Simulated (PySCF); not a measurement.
# Ways to converge the SCF of MgI

The same problem is solved with other solver options, one edit a run.

The runs use PySCF 2.14.0; method and basis as typed in the scripts.

3 further runs of the same task are left out: 3 that didn't finish.

## 1. Starting geometry

MgI: 2 atoms, charge 0, spin multiplicity 2.

Bond lengths: Mg1–I2 2.354 Å.

## 2. Base script

Contents of input.py:

```python
from pyscf import gto, scf, mp

mol = gto.M(
    atom='Mg 0 0 0; I 0 0 2.354',
    basis='crenbl',
    ecp={'Mg': 'crenbl', 'I': 'crenbl'},
    charge=0,
    spin=1,
    symmetry=True,
    verbose=4,
)
mf = scf.UHF(mol)
mf.kernel()
mp.MP2(mf).kernel()
mf.dip_moment()
print('orbital energies (hartree):', [e[max(0, n-3):n+3].round(4) for e, n in zip(mf.mo_energy, mol.nelec)])
```

Started as:

```
$ OMP_NUM_THREADS=1 python input.py
```

The log of this run is left out.

It gives: E(SCF) = -172.191835 Eh, 10 cycles, E(MP2) − E(SCF) = -0.33651 Eh, ⟨S²⟩ = 0.751, μ = 6.58 D (of the SCF density).

The bond length is a typed value, not an optimised one.

## 3. Initial guess 1e

Run 1 changes initial guess: minao → 1e.

Edit input.py of step 2 so:

```diff
@@ -12,2 +12,3 @@
 mf = scf.UHF(mol)
+mf.init_guess = '1e'
 mf.kernel()
```

Started as:

```
$ OMP_NUM_THREADS=1 python input.py
```

Standard output, shortened:

```text
[lines on the frontier levels of each cycle are left out]
PySCF version 2.14.0

[INPUT] verbose = 4
[INPUT] num. atoms = 2
[INPUT] num. electrons = 27
[INPUT] charge = 0
[INPUT] spin (= nelec alpha-beta = 2S) = 1
[INPUT] symmetry True subgroup None
[INPUT] Mole.unit = angstrom
[INPUT] Symbol           X                Y                Z      unit          X                Y                Z       unit  Magmom
[INPUT]  1 Mg     0.000000000000   0.000000000000   0.000000000000 AA    0.000000000000   0.000000000000   0.000000000000 Bohr   0.0
[INPUT]  2 I      0.000000000000   0.000000000000   2.354000000000 AA    0.000000000000   0.000000000000   4.448415297226 Bohr   0.0

nuclear repulsion = 38.2158563536109
point group symmetry = Coov
symmetry origin: [0.        0.        3.6271694]
symmetry axis x: [1. 0. 0.]
symmetry axis y: [0. 1. 0.]
symmetry axis z: [0. 0. 1.]
num. orbitals of irrep A1 = 20
num. orbitals of irrep E1x = 11
num. orbitals of irrep E1y = 11
num. orbitals of irrep E2x = 4
num. orbitals of irrep E2y = 4
number of shells = 20
number of NR pGTOs = 50
number of NR cGTOs = 50
basis = crenbl
ecp = {'Mg': 'crenbl', 'I': 'crenbl'}

******** <class 'pyscf.scf.uhf_symm.SymAdaptedUHF'> ********
method = SymAdaptedUHF
initial guess = 1e
damping factor = 0
level_shift factor = 0
DIIS = <class 'pyscf.scf.diis.CDIIS'>
diis_start_cycle = 1
diis_space = 8
diis_damp = 0
SCF conv_tol = 1e-09
SCF conv_tol_grad = None
SCF max_cycles = 50
direct_scf = True
direct_scf_tol = 1e-13
number electrons alpha = 14  beta = 13
Freeze 0 electrons in irreps []
    27 free electrons in irreps A1 E1x E1y E2x E2y
Set gradient conv threshold to 3.16228e-05
Initial guess from hcore.

init E= -147.329998345137

cycle= 1 E= -153.191738901883  delta_E= -5.86  |g|= 6.23  |ddm|= 51.7
cycle= 2 E= -166.499593294144  delta_E= -13.3  |g|= 4.68  |ddm|= 39.5
cycle= 3 E= -171.971779949785  delta_E= -5.47  |g|= 0.795  |ddm|= 17.3
cycle= 4 E= -172.182910350078  delta_E= -0.211  |g|= 0.138  |ddm|= 5.99
cycle= 5 E= -172.191534390189  delta_E= -0.00862  |g|= 0.023  |ddm|= 1.46
cycle= 6 E= -172.191762110181  delta_E= -0.000228  |g|= 0.00584  |ddm|= 0.074
cycle= 7 E= -172.191820779881  delta_E= -5.87e-05  |g|= 0.00202  |ddm|= 0.0582
cycle= 8 E= -172.191833460222  delta_E= -1.27e-05  |g|= 0.00063  |ddm|= 0.0299
cycle= 9 E= -172.191834507558  delta_E= -1.05e-06  |g|= 0.000219  |ddm|= 0.00651
cycle= 10 E= -172.191834631774  delta_E= -1.24e-07  |g|= 6.21e-05  |ddm|= 0.00281
cycle= 11 E= -172.191834639733  delta_E= -7.96e-09  |g|= 1.41e-05  |ddm|= 0.000993
cycle= 12 E= -172.191834640135  delta_E= -4.02e-10  |g|= 3.03e-06  |ddm|= 0.000279
Extra cycle  E= -172.191834640145  delta_E= -1.07e-11  |g|= 1.46e-06  |ddm|= 3.38e-05
converged SCF energy = -172.191834640145  <S^2> = 0.75118364  2S+1 = 2.0011833

******** <class 'pyscf.mp.ump2.UMP2'> ********
nocc = (np.int64(14), np.int64(13)), nmo = (50, 50)
E(UMP2) = -172.52834534923  E_corr = -0.336510709084524
E(SCS-UMP2) = -172.507258181043  E_corr = -0.315423540897301
E_corr(same-spin) = -0.101987665389377
E_corr(oppo-spin) = -0.234523043695146
Dipole moment(X, Y, Z, Debye):  0.00000,  0.00000, -6.57677
orbital energies (hartree): [array([-0.3474, -0.3474, -0.2682,  0.0657,  0.4741,  0.6101]), array([-0.3892, -0.3439, -0.3439, -0.0156,  0.0911,  0.4917])]
```

Run time: 1.5 s. Hardware: 1 thread of Intel Xeon Platinum 8259CL at 2.50GHz, shared host.

Outcome: E(SCF) = -172.191835 Eh (no change), 12 cycles, E(MP2) − E(SCF) = -0.33651 Eh, ⟨S²⟩ = 0.751, μ = 6.58 D (of the SCF density).

## 4. DIIS space 4

Run 2 changes DIIS space: default → 4.

Edit input.py of step 2 so:

```diff
@@ -12,2 +12,3 @@
 mf = scf.UHF(mol)
+mf.diis_space = 4
 mf.kernel()
```

Started as:

```
$ OMP_NUM_THREADS=1 python input.py
```

Standard output:

```text
[lines on the frontier levels of each cycle are left out]
PySCF version 2.14.0

[INPUT] verbose = 4
[INPUT] num. atoms = 2
[INPUT] num. electrons = 27
[INPUT] charge = 0
[INPUT] spin (= nelec alpha-beta = 2S) = 1
[INPUT] symmetry True subgroup None
[INPUT] Mole.unit = angstrom
[INPUT] Symbol           X                Y                Z      unit          X                Y                Z       unit  Magmom
[INPUT]  1 Mg     0.000000000000   0.000000000000   0.000000000000 AA    0.000000000000   0.000000000000   0.000000000000 Bohr   0.0
[INPUT]  2 I      0.000000000000   0.000000000000   2.354000000000 AA    0.000000000000   0.000000000000   4.448415297226 Bohr   0.0

nuclear repulsion = 38.2158563536109
point group symmetry = Coov
symmetry origin: [0.        0.        3.6271694]
symmetry axis x: [1. 0. 0.]
symmetry axis y: [0. 1. 0.]
symmetry axis z: [0. 0. 1.]
num. orbitals of irrep A1 = 20
num. orbitals of irrep E1x = 11
num. orbitals of irrep E1y = 11
num. orbitals of irrep E2x = 4
num. orbitals of irrep E2y = 4
number of shells = 20
number of NR pGTOs = 50
number of NR cGTOs = 50
basis = crenbl
ecp = {'Mg': 'crenbl', 'I': 'crenbl'}

******** <class 'pyscf.scf.uhf_symm.SymAdaptedUHF'> ********
method = SymAdaptedUHF
initial guess = minao
damping factor = 0
level_shift factor = 0
DIIS = <class 'pyscf.scf.diis.CDIIS'>
diis_start_cycle = 1
diis_space = 4
diis_damp = 0
SCF conv_tol = 1e-09
SCF conv_tol_grad = None
SCF max_cycles = 50
direct_scf = True
direct_scf_tol = 1e-13
number electrons alpha = 14  beta = 13
Freeze 0 electrons in irreps []
    27 free electrons in irreps A1 E1x E1y E2x E2y
Set gradient conv threshold to 3.16228e-05
init E= -153.035639308783

cycle= 1 E= -171.733902448881  delta_E= -18.7  |g|=  1.3  |ddm|= 13.3
cycle= 2 E= -172.132580620486  delta_E= -0.399  |g|= 0.492  |ddm|= 10.3
cycle= 3 E= -172.19139103122  delta_E= -0.0588  |g|= 0.0184  |ddm|= 2.22
cycle= 4 E= -172.191773016416  delta_E= -0.000382  |g|= 0.00485  |ddm|= 0.161
cycle= 5 E= -172.191826104123  delta_E= -5.31e-05  |g|= 0.00152  |ddm|= 0.0558
cycle= 6 E= -172.191832740832  delta_E= -6.64e-06  |g|= 0.000728  |ddm|= 0.0143
cycle= 7 E= -172.191834407454  delta_E= -1.67e-06  |g|= 0.000284  |ddm|= 0.0082
cycle= 8 E= -172.191834636412  delta_E= -2.29e-07  |g|= 4.9e-05  |ddm|= 0.00322
cycle= 9 E= -172.191834639758  delta_E= -3.35e-09  |g|= 1.7e-05  |ddm|= 0.000656
cycle= 10 E= -172.191834640102  delta_E= -3.44e-10  |g|= 6e-06  |ddm|= 0.000302
Extra cycle  E= -172.191834640138  delta_E= -3.6e-11  |g|= 2.78e-06  |ddm|= 8.84e-05
converged SCF energy = -172.191834640138  <S^2> = 0.75118367  2S+1 = 2.0011833

******** <class 'pyscf.mp.ump2.UMP2'> ********
nocc = (np.int64(14), np.int64(13)), nmo = (50, 50)
E(UMP2) = -172.528345319883  E_corr = -0.336510679745318
E(SCS-UMP2) = -172.507258151677  E_corr = -0.31542351153982
E_corr(same-spin) = -0.101987658639878
E_corr(oppo-spin) = -0.234523021105439
Dipole moment(X, Y, Z, Debye):  0.00000,  0.00000, -6.57678
orbital energies (hartree): [array([-0.3474, -0.3474, -0.2682,  0.0657,  0.4741,  0.6101]), array([-0.3892, -0.3439, -0.3439, -0.0156,  0.0911,  0.4917])]
```

It took 1.6 s on 1 thread of Intel Xeon Platinum 8259CL at 2.50GHz, shared host.

Outcome: E(SCF) = -172.191835 Eh (no change), 10 cycles, E(MP2) − E(SCF) = -0.33651 Eh, ⟨S²⟩ = 0.751, μ = 6.58 D (of the SCF density).

## 5. DIIS space 12

Run 3 changes DIIS space: default → 12.

Edit input.py of step 2 so:

```diff
@@ -12,2 +12,3 @@
 mf = scf.UHF(mol)
+mf.diis_space = 12
 mf.kernel()
```

Started as:

```
$ OMP_NUM_THREADS=1 python input.py
```

Standard output:

```text
[lines on the frontier levels of each cycle are left out]
PySCF version 2.14.0

[INPUT] verbose = 4
[INPUT] num. atoms = 2
[INPUT] num. electrons = 27
[INPUT] charge = 0
[INPUT] spin (= nelec alpha-beta = 2S) = 1
[INPUT] symmetry True subgroup None
[INPUT] Mole.unit = angstrom
[INPUT] Symbol           X                Y                Z      unit          X                Y                Z       unit  Magmom
[INPUT]  1 Mg     0.000000000000   0.000000000000   0.000000000000 AA    0.000000000000   0.000000000000   0.000000000000 Bohr   0.0
[INPUT]  2 I      0.000000000000   0.000000000000   2.354000000000 AA    0.000000000000   0.000000000000   4.448415297226 Bohr   0.0

nuclear repulsion = 38.2158563536109
point group symmetry = Coov
symmetry origin: [0.        0.        3.6271694]
symmetry axis x: [1. 0. 0.]
symmetry axis y: [0. 1. 0.]
symmetry axis z: [0. 0. 1.]
num. orbitals of irrep A1 = 20
num. orbitals of irrep E1x = 11
num. orbitals of irrep E1y = 11
num. orbitals of irrep E2x = 4
num. orbitals of irrep E2y = 4
number of shells = 20
number of NR pGTOs = 50
number of NR cGTOs = 50
basis = crenbl
ecp = {'Mg': 'crenbl', 'I': 'crenbl'}

******** <class 'pyscf.scf.uhf_symm.SymAdaptedUHF'> ********
method = SymAdaptedUHF
initial guess = minao
damping factor = 0
level_shift factor = 0
DIIS = <class 'pyscf.scf.diis.CDIIS'>
diis_start_cycle = 1
diis_space = 12
diis_damp = 0
SCF conv_tol = 1e-09
SCF conv_tol_grad = None
SCF max_cycles = 50
direct_scf = True
direct_scf_tol = 1e-13
number electrons alpha = 14  beta = 13
Freeze 0 electrons in irreps []
    27 free electrons in irreps A1 E1x E1y E2x E2y
Set gradient conv threshold to 3.16228e-05
init E= -153.035639308783

cycle= 1 E= -171.733902448881  delta_E= -18.7  |g|=  1.3  |ddm|= 13.3
cycle= 2 E= -172.132580620486  delta_E= -0.399  |g|= 0.492  |ddm|= 10.3
cycle= 3 E= -172.19139103122  delta_E= -0.0588  |g|= 0.0184  |ddm|= 2.22
cycle= 4 E= -172.191773016416  delta_E= -0.000382  |g|= 0.00485  |ddm|= 0.161
cycle= 5 E= -172.191826104123  delta_E= -5.31e-05  |g|= 0.00152  |ddm|= 0.0558
cycle= 6 E= -172.191832760991  delta_E= -6.66e-06  |g|= 0.00072  |ddm|= 0.0145
cycle= 7 E= -172.191834483228  delta_E= -1.72e-06  |g|= 0.000233  |ddm|= 0.00839
cycle= 8 E= -172.191834638  delta_E= -1.55e-07  |g|= 3.84e-05  |ddm|= 0.00309
cycle= 9 E= -172.191834639995  delta_E= -1.99e-09  |g|= 1.06e-05  |ddm|= 0.000665
cycle= 10 E= -172.191834640131  delta_E= -1.36e-10  |g|= 3.43e-06  |ddm|= 0.00021
Extra cycle  E= -172.191834640144  delta_E= -1.33e-11  |g|= 1.69e-06  |ddm|= 4.81e-05
converged SCF energy = -172.191834640144  <S^2> = 0.75118369  2S+1 = 2.0011833

******** <class 'pyscf.mp.ump2.UMP2'> ********
nocc = (np.int64(14), np.int64(13)), nmo = (50, 50)
E(UMP2) = -172.528345334424  E_corr = -0.336510694280294
E(SCS-UMP2) = -172.50725816616  E_corr = -0.315423526016274
E_corr(same-spin) = -0.10198766206163
E_corr(oppo-spin) = -0.234523032218664
Dipole moment(X, Y, Z, Debye):  0.00000,  0.00000, -6.57678
orbital energies (hartree): [array([-0.3474, -0.3474, -0.2682,  0.0657,  0.4741,  0.6101]), array([-0.3892, -0.3439, -0.3439, -0.0156,  0.0911,  0.4917])]
```

Wall time 1.4 s (1 thread of Intel Xeon Platinum 8259CL at 2.50GHz, shared host).

This run: E(SCF) = -172.191835 Eh (no change), 10 cycles, E(MP2) − E(SCF) = -0.33651 Eh, ⟨S²⟩ = 0.751, μ = 6.58 D (of the SCF density).

(Continued in part 2 of 2.)
